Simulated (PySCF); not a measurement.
# B4NH5 (closo-2-NB4 (H on N)) at MP2/6-31+G(d) (spherical functions)

Aim: the vertical singlet–triplet gap of B4NH5 (closo-2-NB4 (H on N)) at MP2/6-31+G* (spherical functions), from 2 runs. 

Program for the calculation: PySCF 2.14.0.

### 1 The molecule

B4NH5: 10 atoms, total charge 0, spin state singlet. The coordinates come from a GFN2-xTB relaxation.

Bond lengths: N1–B2 1.655 Å, N1–B3 1.501 Å, B2–B3 1.735 Å, N1–B4 1.500 Å, B2–B4 1.555 Å, N1–B5 1.655 Å, B3–B5 1.555 Å, B4–B5 1.735 Å, N1–H6 1.011 Å, B2–H7 1.163 Å, B3–H8 1.167 Å, B4–H9 1.167 Å, B5–H10 1.163 Å. Some angles: N1–B2–B3 52.5°, N1–B2–B4 55.6°, B3–B2–B4 99.1°, B2–N1–B3 66.5°, B2–N1–B4 58.8°, B2–N1–B5 67.2°, B3–N1–B4 113.2°, B3–N1–B5 58.8°, B4–N1–B5 66.5°, N1–B3–B2 61.0°.

### 2 A single-point energy at MP2/6-31+G(d) (spherical functions)

Input file calc.py:

```python
# closo-2-NB4 (H on N)
from pyscf import gto, scf, mp

system = gto.M(
    atom='''
N        0.087610       0.468700       0.568970
B        0.595510      -0.929770      -0.155170
B        0.705390       0.683870      -0.781810
B       -0.725420      -0.789410       0.653100
B       -0.745870       0.127620      -0.820010
H        0.208350       1.107310       1.343240
H        1.625040      -1.470870      -0.137660
H        1.584230       1.419310      -1.003770
H       -1.509690      -1.022790       1.485640
H       -1.825150       0.406030      -1.152530
''',
    max_memory=1860,
    verbose=3,
    basis='6-31+g*',
    spin=0,
)

mf = scf.RHF(system)
mf.conv_tol = 1e-10
mf.kernel()
if not mf.converged:
    mf = mf.newton().run(mf.mo_coeff, mf.mo_occ)

pt = mp.MP2(mf, frozen=5).run()
e_tot = pt.e_tot
print('E(%s) = %.9f' % ('MP2', e_tot))
```

Run with:

```bash
$ OMP_NUM_THREADS=1 python calc.py
```

Log:

```text
converged SCF energy = -155.981425561721
E(RMP2) = -156.498891906301  E_corr = -0.517466344579506
E(SCS-RMP2) = -156.486919989505  E_corr = -0.505494427783593
E(MP2) = -156.498891906
```

It took 4.8 s on 1 thread of Arm Neoverse V1, shared host; peak memory 0.25 GiB.

### 3 The triplet

Input file start.xyz:

```xyz
10
B4H5N
N      0.087610     0.468700     0.568970
B      0.595510    -0.929770    -0.155170
B      0.705390     0.683870    -0.781810
B     -0.725420    -0.789410     0.653100
B     -0.745870     0.127620    -0.820010
H      0.208350     1.107310     1.343240
H      1.625040    -1.470870    -0.137660
H      1.584230     1.419310    -1.003770
H     -1.509690    -1.022790     1.485640
H     -1.825150     0.406030    -1.152530
```

Input file run.py:

```python
from pyscf import gto, scf, mp

system = gto.M(
    atom='start.xyz',
    max_memory=1860,
    charge=0,
    basis='6-31+g*',
    verbose=3,
    spin=2,
)

myscf = scf.UHF(system)
myscf.conv_tol = 1e-10
myscf.kernel()
if not myscf.converged:
    myscf = myscf.newton().run(myscf.mo_coeff, myscf.mo_occ)

pt = mp.MP2(myscf, frozen=5).run()
e_final = pt.e_tot
print('Final energy', e_final)
```

Run with:

```bash
$ OMP_NUM_THREADS=1 python run.py
```

Log:

```text
WARN: HOMO 0.0113354743306942 >= LUMO -0.202346190999454

converged SCF energy = -155.865828016017  <S^2> = 2.0300196  2S+1 = 3.0199468
E(UMP2) = -156.349668817905  E_corr = -0.483840801888408
E(SCS-UMP2) = -156.338881550167  E_corr = -0.473053534150393
Final energy -156.34966881790538
```

It took 7.2 s on 1 thread of Arm Neoverse V1, shared host; peak memory 0.26 GiB.

### 4 What came out

At MP2/6-31+G* (spherical functions), 5 core orbitals frozen:

| quantity | value |
| --- | --- |
| singlet: total energy | -156.49889 Eh |
| singlet: dipole moment (Hartree–Fock density) | 2.12 D |
| singlet: HOMO energy (Hartree–Fock orbitals) | -8.90 eV |
| singlet: LUMO energy (Hartree–Fock orbitals) | 1.32 eV |
| singlet: HOMO–LUMO gap (Hartree–Fock orbitals) | 10.22 eV |
| singlet: correlation energy (5 core orbitals frozen) | -517.5 mEh |
| triplet: total energy | -156.34967 Eh |
| triplet: dipole moment (Hartree–Fock density) | 1.49 D |
| triplet: HOMO energy (Hartree–Fock orbitals) (highest over α and β) | -5.53 eV |
| triplet: LUMO energy (Hartree–Fock orbitals) (lowest over α and β) | -0.10 eV |
| triplet: correlation energy (5 core orbitals frozen) | -483.8 mEh |
| triplet: ⟨S²⟩ of the reference determinant | 2.030 |
| vertical energy of the triplet above the singlet | 4.061 eV |

At this shape the triplet lies 4.06 eV (94 kcal/mol) above the singlet. Mulliken charges (singlet) of the mean-field density run from -0.73 on N1 to +0.48 on H6; in a basis this large or diffuse they mean little. Mulliken charges (triplet) of the mean-field density run from -0.83 on N1 to +0.48 on H6; in a basis this large or diffuse they mean little.
